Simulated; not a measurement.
**A Cd vacancy in chalcopyrite CdGeP2, 63 atoms, charge −2**

Aim: the barrier for an atom's jump, from a relaxed start and a climbing-image band; single points by other levels frame it (PBEsol and HSE06).

All numbers are computed with an electronic-structure code (PAW, plane waves).

**1. The starting cell**

63 atoms (15 Cd, 16 Ge, 32 P); a = 11.427 Å, b = 11.427 Å, c = 10.838 Å, α = 90.00°, β = 90.00°, γ = 90.01°. All atoms were shaken off their sites by about 0.02 Å along each axis; atoms next to an added one may be pushed further to make room. Defect site 1: (0.500, 0.250, 0.250).

Plan of the steps: (2) PBEsol relaxation at the single k point (¼, ¼, ¼), on 1 × NVIDIA GB300 Max-Q with 8 threads of Arm Neoverse-V2; (3) HSE06 single point at the single k point (¼, ¼, ¼), on 1 × NVIDIA GB300 Max-Q with 8 threads of Arm Neoverse-V2; (4) PBEsol band at the single k point (¼, ¼, ¼), on 1 × NVIDIA GB300 Max-Q with 8 threads of Arm Neoverse-V2; (5) HSE06 single point at the single k point (¼, ¼, ¼), on 1 × NVIDIA GB300 Max-Q with 8 threads of Arm Neoverse-V2.

**2. PBEsol relaxation in the fixed cell**

in.yaml reads:

```yaml
crystal:
  lattice:
    - [11.426898, -0.000724, -0.000256]
    - [-0.000724, 11.426898, -0.000256]
    - [-0.000241, -0.000241, 10.837873]
  atoms:
    - { symbol: Cd, position: [0.002142, 0.999840, 0.000719] }
    - { symbol: Cd, position: [0.002626, 0.499604, 0.001479] }
    - { symbol: Cd, position: [0.501804, 0.999294, 0.001397] }
    - { symbol: Cd, position: [0.498875, 0.501121, 0.998704] }
    - { symbol: Cd, position: [0.000291, 0.249053, 0.252263] }
    - { symbol: Cd, position: [0.998149, 0.751437, 0.245537] }
    - { symbol: Cd, position: [0.501369, 0.752030, 0.249409] }
    - { symbol: Cd, position: [0.252020, 0.997201, 0.751203] }
    - { symbol: Cd, position: [0.249758, 0.500215, 0.751637] }
    - { symbol: Cd, position: [0.746241, 0.000836, 0.748333] }
    - { symbol: Cd, position: [0.747981, 0.502383, 0.750458] }
    - { symbol: Cd, position: [0.247773, 0.251048, 0.499653] }
    - { symbol: Cd, position: [0.248271, 0.752980, 0.500634] }
    - { symbol: Cd, position: [0.749386, 0.249054, 0.502703] }
    - { symbol: Cd, position: [0.748864, 0.750470, 0.500526] }
    - { symbol: Ge, position: [0.000733, 0.998866, 0.498731] }
    - { symbol: Ge, position: [0.996778, 0.497603, 0.501405] }
    - { symbol: Ge, position: [0.501180, 0.997753, 0.499759] }
    - { symbol: Ge, position: [0.497709, 0.498827, 0.498475] }
    - { symbol: Ge, position: [0.248712, 0.004177, 0.250754] }
    - { symbol: Ge, position: [0.247076, 0.499892, 0.248311] }
    - { symbol: Ge, position: [0.750956, 0.001577, 0.248345] }
    - { symbol: Ge, position: [0.749366, 0.500070, 0.245988] }
    - { symbol: Ge, position: [0.248627, 0.250729, 0.000768] }
    - { symbol: Ge, position: [0.249214, 0.749179, 0.995195] }
    - { symbol: Ge, position: [0.749475, 0.251251, 0.999219] }
    - { symbol: Ge, position: [0.748194, 0.748080, 0.999897] }
    - { symbol: Ge, position: [0.000827, 0.251593, 0.746482] }
    - { symbol: Ge, position: [0.997895, 0.750804, 0.750703] }
    - { symbol: Ge, position: [0.499033, 0.251153, 0.751135] }
    - { symbol: Ge, position: [0.499760, 0.754102, 0.746848] }
    - { symbol: P, position: [0.138328, 0.122074, 0.121730] }
    - { symbol: P, position: [0.137938, 0.624880, 0.126032] }
    - { symbol: P, position: [0.639935, 0.125284, 0.123042] }
    - { symbol: P, position: [0.639922, 0.622276, 0.124147] }
    - { symbol: P, position: [0.110233, 0.123355, 0.625508] }
    - { symbol: P, position: [0.109973, 0.625724, 0.623530] }
    - { symbol: P, position: [0.607577, 0.125230, 0.624667] }
    - { symbol: P, position: [0.607989, 0.624912, 0.622721] }
    - { symbol: P, position: [0.360249, 0.377777, 0.127386] }
    - { symbol: P, position: [0.360326, 0.874779, 0.126255] }
    - { symbol: P, position: [0.861540, 0.378034, 0.126460] }
    - { symbol: P, position: [0.862956, 0.874743, 0.125344] }
    - { symbol: P, position: [0.375022, 0.112098, 0.375848] }
    - { symbol: P, position: [0.372558, 0.609655, 0.372350] }
    - { symbol: P, position: [0.874754, 0.112013, 0.375039] }
    - { symbol: P, position: [0.874874, 0.613747, 0.373574] }
    - { symbol: P, position: [0.124507, 0.389629, 0.373956] }
    - { symbol: P, position: [0.127335, 0.891867, 0.375120] }
    - { symbol: P, position: [0.624371, 0.388879, 0.376655] }
    - { symbol: P, position: [0.623202, 0.890621, 0.376356] }
    - { symbol: P, position: [0.126275, 0.358042, 0.874511] }
    - { symbol: P, position: [0.127091, 0.861189, 0.876179] }
    - { symbol: P, position: [0.622436, 0.357332, 0.874937] }
    - { symbol: P, position: [0.622879, 0.862472, 0.878412] }
    - { symbol: P, position: [0.391472, 0.374215, 0.624073] }
    - { symbol: P, position: [0.388739, 0.872878, 0.626436] }
    - { symbol: P, position: [0.890544, 0.374918, 0.626495] }
    - { symbol: P, position: [0.888991, 0.873986, 0.625151] }
    - { symbol: P, position: [0.373293, 0.137806, 0.873202] }
    - { symbol: P, position: [0.375412, 0.637169, 0.872726] }
    - { symbol: P, position: [0.873094, 0.140519, 0.874070] }
    - { symbol: P, position: [0.873741, 0.640658, 0.873025] }
  symmetry: { detect: false }
kpoints:
  mp_grid: { grid: [1, 1, 1], shift: [0.25, 0.25, 0.25] }
hamiltonian:
  xc: pbesol
total_charge: -2
scf:
  occupations: { method: fermi_dirac, width: 0.01 }
relax:
  f_tol: 0.03
  max_steps: 80
  escape_saddle: false
  adjacent_minimum: "off"
output:
  forces: true
  eigenvalues: true
  populations: true
  charged_corrections: { epsilon: 13 }
```

Run with:

```sh
dft run in.yaml --threads 8 --pin off --max-ram 118750MiB --runs-dir r --events-out ev --progress --plain --backend cuda --devices 0,
```

From the report of the run (the log itself wasn't saved):

| item | value |
| --- | --- |
| plane waves | 27593 |
| k points | 1 |
| bands | 412 |
| electrons | 686 |
| SCF iterations of the last step | 6 |
| free energy (eV) | -214486.6232 |
| E at zero smearing (eV) | -214486.6232 |
| Fermi energy (eV) | 8.298 |
| largest force (eV/Å) | 0.014 on atom 26 |
| monopole term (eV) | 0.559 |

Run time: 8.4 s. Hardware: 1 × NVIDIA GB300 Max-Q with 8 threads of Arm Neoverse-V2, shared host; peak host memory 2.2 GiB.

Step by step:

| accepted step | energy change (eV) | largest force component (eV/Å) | SCF cycles |
| --- | --- | --- | --- |
| 1 | 0.000 | 1.325 | 7 |
| 2 | -0.981 | 0.380 | 6 |
| 3 | -1.173 | 0.076 | 6 |
| 4 | -1.183 | 0.034 | 7 |
| 5 | -1.185 | 0.011 | 6 |

Largest shifts, less the median shift:

| atom | shift (Å) | dx | dy | dz |
| --- | --- | --- | --- | --- |
| P50 | 0.399 | -0.230 | -0.146 | -0.292 |
| P34 | 0.338 | -0.071 | 0.222 | 0.245 |
| P40 | 0.310 | 0.100 | -0.205 | 0.209 |
| P44 | 0.290 | 0.180 | 0.075 | -0.215 |
| Cd14 | 0.213 | -0.131 | 0.079 | -0.149 |
| Cd3 | 0.208 | 0.045 | 0.149 | 0.138 |
| Cd4 | 0.192 | -0.054 | -0.123 | 0.137 |
| Cd12 | 0.182 | 0.127 | -0.076 | -0.105 |

Distances from the vacant site:

| atom | before (Å) | after (Å) | own shift (Å) |
| --- | --- | --- | --- |
| P50 | 2.534 | 2.161 | 0.399 |
| P34 | 2.546 | 2.251 | 0.337 |
| P40 | 2.539 | 2.251 | 0.309 |
| P44 | 2.526 | 2.262 | 0.293 |
| Cd3 | 3.933 | 3.730 | 0.208 |
| Cd14 | 3.952 | 3.756 | 0.214 |
| Cd4 | 3.956 | 3.775 | 0.190 |
| Cd12 | 3.953 | 3.786 | 0.184 |

Top filled level 7.598 eV, lowest empty level 8.998 eV: 1.40 eV apart at the single k point (¼, ¼, ¼). This point lies off Γ, so the spacing can exceed the gap by much.

**3. HSE06 single point**

in.yaml reads:

```yaml
crystal:
  lattice:
    - [11.426898, -0.000724, -0.000256]
    - [-0.000724, 11.426898, -0.000256]
    - [-0.000241, -0.000241, 10.837873]
  atoms:
    - { symbol: Cd, position: [0.000034, 0.001471, 0.001091] }
    - { symbol: Cd, position: [0.999835, 0.501070, 0.000036] }
    - { symbol: Cd, position: [0.505897, 0.012420, 0.014021] }
    - { symbol: Cd, position: [0.494344, 0.490444, 0.011238] }
    - { symbol: Cd, position: [0.999861, 0.249628, 0.251443] }
    - { symbol: Cd, position: [0.998940, 0.749687, 0.250932] }
    - { symbol: Cd, position: [0.499597, 0.749532, 0.250850] }
    - { symbol: Cd, position: [0.251134, 0.002879, 0.752746] }
    - { symbol: Cd, position: [0.251696, 0.499685, 0.750013] }
    - { symbol: Cd, position: [0.747288, 0.000379, 0.750356] }
    - { symbol: Cd, position: [0.749014, 0.498197, 0.750515] }
    - { symbol: Cd, position: [0.259093, 0.244474, 0.489786] }
    - { symbol: Cd, position: [0.249010, 0.750757, 0.502168] }
    - { symbol: Cd, position: [0.738148, 0.256105, 0.488809] }
    - { symbol: Cd, position: [0.749047, 0.749146, 0.500693] }
    - { symbol: Ge, position: [0.999928, 0.001573, 0.499096] }
    - { symbol: Ge, position: [0.998902, 0.498933, 0.497625] }
    - { symbol: Ge, position: [0.495672, 0.002535, 0.494110] }
    - { symbol: Ge, position: [0.503831, 0.495656, 0.491631] }
    - { symbol: Ge, position: [0.253520, 0.004787, 0.253713] }
    - { symbol: Ge, position: [0.253459, 0.498090, 0.246215] }
    - { symbol: Ge, position: [0.746363, 0.004182, 0.246194] }
    - { symbol: Ge, position: [0.744556, 0.493961, 0.250825] }
    - { symbol: Ge, position: [0.253728, 0.256599, 0.005546] }
    - { symbol: Ge, position: [0.251836, 0.751063, 0.000229] }
    - { symbol: Ge, position: [0.748837, 0.246699, 0.003084] }
    - { symbol: Ge, position: [0.748624, 0.750824, 0.999785] }
    - { symbol: Ge, position: [0.000114, 0.251061, 0.746330] }
    - { symbol: Ge, position: [0.999733, 0.750899, 0.749205] }
    - { symbol: Ge, position: [0.499858, 0.250606, 0.748801] }
    - { symbol: Ge, position: [0.499974, 0.750149, 0.751139] }
    - { symbol: P, position: [0.140804, 0.125462, 0.124562] }
    - { symbol: P, position: [0.140277, 0.625576, 0.124504] }
    - { symbol: P, position: [0.633890, 0.144820, 0.145498] }
    - { symbol: P, position: [0.639116, 0.623317, 0.123901] }
    - { symbol: P, position: [0.112740, 0.126010, 0.621292] }
    - { symbol: P, position: [0.108143, 0.623142, 0.624716] }
    - { symbol: P, position: [0.608333, 0.124175, 0.622123] }
    - { symbol: P, position: [0.608279, 0.622460, 0.623586] }
    - { symbol: P, position: [0.369201, 0.359931, 0.146557] }
    - { symbol: P, position: [0.360167, 0.877077, 0.125265] }
    - { symbol: P, position: [0.860437, 0.374867, 0.123417] }
    - { symbol: P, position: [0.858639, 0.875326, 0.124774] }
    - { symbol: P, position: [0.390923, 0.118774, 0.355854] }
    - { symbol: P, position: [0.372605, 0.610126, 0.376105] }
    - { symbol: P, position: [0.871805, 0.110129, 0.375381] }
    - { symbol: P, position: [0.871413, 0.607197, 0.372790] }
    - { symbol: P, position: [0.126690, 0.390052, 0.374506] }
    - { symbol: P, position: [0.124826, 0.890980, 0.374566] }
    - { symbol: P, position: [0.604431, 0.376230, 0.349576] }
    - { symbol: P, position: [0.625353, 0.890064, 0.374912] }
    - { symbol: P, position: [0.124398, 0.360236, 0.874298] }
    - { symbol: P, position: [0.124603, 0.860141, 0.874674] }
    - { symbol: P, position: [0.624032, 0.359045, 0.876628] }
    - { symbol: P, position: [0.620890, 0.863409, 0.879291] }
    - { symbol: P, position: [0.390092, 0.375172, 0.621937] }
    - { symbol: P, position: [0.389278, 0.875906, 0.625807] }
    - { symbol: P, position: [0.885688, 0.372572, 0.619520] }
    - { symbol: P, position: [0.889081, 0.875715, 0.624489] }
    - { symbol: P, position: [0.375550, 0.142022, 0.878099] }
    - { symbol: P, position: [0.376745, 0.637155, 0.878116] }
    - { symbol: P, position: [0.874865, 0.139815, 0.872831] }
    - { symbol: P, position: [0.873474, 0.640590, 0.873810] }
  symmetry: { detect: false }
kpoints:
  mp_grid: { grid: [1, 1, 1], shift: [0.25, 0.25, 0.25] }
hamiltonian:
  xc: hse06
total_charge: -2
scf:
  occupations: { method: fermi_dirac, width: 0.01 }
output:
  forces: true
  eigenvalues: true
  populations: true
  charged_corrections: { epsilon: 13 }
  eigenstates: { kpoints: [[0.25, 0.25, 0.25]], e_range: [-6.0, 6.0], localisation: true }
```

Run with:

```sh
dft run in.yaml --threads 8 --pin off --max-ram 118750MiB --runs-dir r --events-out ev --progress --plain --backend cuda --devices 0,
```

Only the run's report was kept, not its log:

| item | value |
| --- | --- |
| plane waves | 27593 |
| k points | 1 |
| bands | 412 |
| electrons | 686 |
| SCF iterations | 23 |
| outer exchange loops | 2 |
| free energy (eV) | -216793.6709 |
| E at zero smearing (eV) | -216793.6709 |
| Fermi energy (eV) | 8.395 |
| largest force (eV/Å) | 0.305 on atom 50 |
| monopole term (eV) | 0.559 |

Wall time 42 s (1 × NVIDIA GB300 Max-Q with 8 threads of Arm Neoverse-V2, shared host); peak host memory 4.8 GiB.

At the single k point (¼, ¼, ¼) the filled levels end at 7.265 eV and the empty ones begin at 9.524 eV, a spacing of 2.26 eV. This point lies off Γ, so the spacing can exceed the gap by much.

Frontier states and how far they spread:

| level (eV) | spin | filling | atoms sharing it | main element | its share | largest atom |
| --- | --- | --- | --- | --- | --- | --- |
| -0.33 | both | 2.00 | 33.6 | P | 0.75 | – |
| -0.22 | both | 2.00 | 31.8 | P | 0.76 | – |
| -0.18 | both | 2.00 | 34.5 | P | 0.75 | – |
| 0.00 | both | 2.00 | 26.0 | P | 0.77 | P44 (0.13) |
| 2.26 | both | 0.00 | 58.1 | P | 0.55 | – |
| 2.48 | both | 0.00 | 46.3 | P | 0.55 | – |
| 2.52 | both | 0.00 | 53.0 | P | 0.55 | – |
| 2.57 | both | 0.00 | 52.2 | P | 0.55 | – |

The largest force by HSE06 is 0.31 eV/Å, on P50: the geometry is not this level's minimum.

(Part 1 of 2 ends here.)
